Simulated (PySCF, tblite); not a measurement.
# C5H8O2Si: geometry, infrared bands and NMR shifts

Wanted: the infrared bands and NMR shifts of C5H8O2Si (`C=C1OCC=C[SiH2]O1`), by calculation.

Programs: tblite 0.8.0 and PySCF 2.14.0, with density-fitted response routines of our own. Each step states its level of theory. These are calculated values for one molecule in the gas phase, unless marked as measured. Atoms count from 0, in the outputs and in this text.

## 1. Starting geometry

16 atoms, charge 0, multiplicity 1; geometry from: force field or distance geometry start.

Bonds of the start (Å): C0–C1 1.35, C1–O2 1.36, O2–C3 1.44, C3–C4 1.52, C4–C5 1.34, C5–Si6 1.84, Si6–O7 1.67, O7–C1 1.39, C0–H8 1.08, C0–H9 1.07, C3–H10 1.10, C3–H11 1.08, C4–H12 1.09, C5–H13 1.07, Si6–H14 1.48, Si6–H15 1.50.

## 2. Relaxing the molecule with GFN2-xTB

The job: settings as JSON, then the geometry in Å.

```
{"job": {"kind": "relax", "xc": "GFN2-xTB", "basis": "xTB"}, "charge": 0, "multiplicity": 1}
C      2.656000    -0.416300    -0.034800
C      1.308500    -0.408500    -0.114900
O      0.702500     0.372100    -1.053800
C      0.007000     1.500300    -0.490400
C     -1.426700     1.186400    -0.110200
C     -1.949700     0.002200     0.245000
Si    -1.008800    -1.564100     0.460900
O      0.609800    -1.254600     0.734400
H      3.170500    -1.045900     0.681700
H      3.236800     0.207000    -0.689500
H      0.546600     1.913000     0.372700
H     -0.008200     2.263100    -1.256800
H     -2.100400     2.047000    -0.148700
H     -2.995800    -0.082100     0.477200
H     -1.185900    -2.419500    -0.729800
H     -1.569900    -2.291200     1.645500
```

Run with:

```console
$ OMP_NUM_THREADS=1 python probes_run.py task.json out
```

This one command runs all jobs of the session in turn.

**Question.** This job is followed by: GFN2-xTB harmonic vibrations, gas phase; GIAO PBE0/pcSseg-1 NMR shielding, non-relativistic, gas phase. Predict these results of the whole session: strongest single infrared mode (GFN2-xTB); zero-point energy (GFN2-xTB); 13C shifts against TMS (PBE0/pcSseg-1); 1H shifts against TMS (PBE0/pcSseg-1, means over atoms taken as alike); 17O shifts against H2O (PBE0/pcSseg-1); 29Si shifts against TMS (PBE0/pcSseg-1); surface potential, least and greatest.

As calculated:

| quantity | value |
| --- | --- |
| strongest single infrared mode (GFN2-xTB) | 2272 cm⁻¹, 320 km/mol |
| zero-point energy (GFN2-xTB) | 72.8 kcal/mol |
| 13C shifts against TMS (PBE0/pcSseg-1) | 174.4, 158.2, 128.7, 84.2, 77.7 ppm |
| 1H shifts against TMS (PBE0/pcSseg-1, means over atoms taken as alike) | 6.79, 6.01, 5.17, 4.81, 4.06, 3.95 ppm |
| 17O shifts against H2O (PBE0/pcSseg-1) | 149.8, 120.2 ppm |
| 29Si shifts against TMS (PBE0/pcSseg-1) | -27.9 ppm |
| surface potential, least and greatest | -1.16 V and 1.27 V |

In words: The optimisation took 90 steps and gained 0.310 eV; among the close pairs (by a distance rule), C1–O7 changed most, from 1.388 to 1.338 Å. All 42 modes are real, so the xTB geometry is a minimum. The strongest single mode, at 2272 cm⁻¹, moves mainly H14. Unscaled tight-binding wavenumbers are off by several per cent, some by more. Its intensities can rank the bands wrongly. By nearest atom (PBE0/pcSseg-1), the HOMO sits on C0 40 %; C1 21 % and the LUMO on C4, C5 about 28 % each; Si6 8 %.

Wall time with 16 atoms in the input: PBE0/pcSseg-1 NMR shielding in PySCF, 61 s, on one thread of Arm Neoverse N1. The hosts were shared with other jobs, which can slow a run.
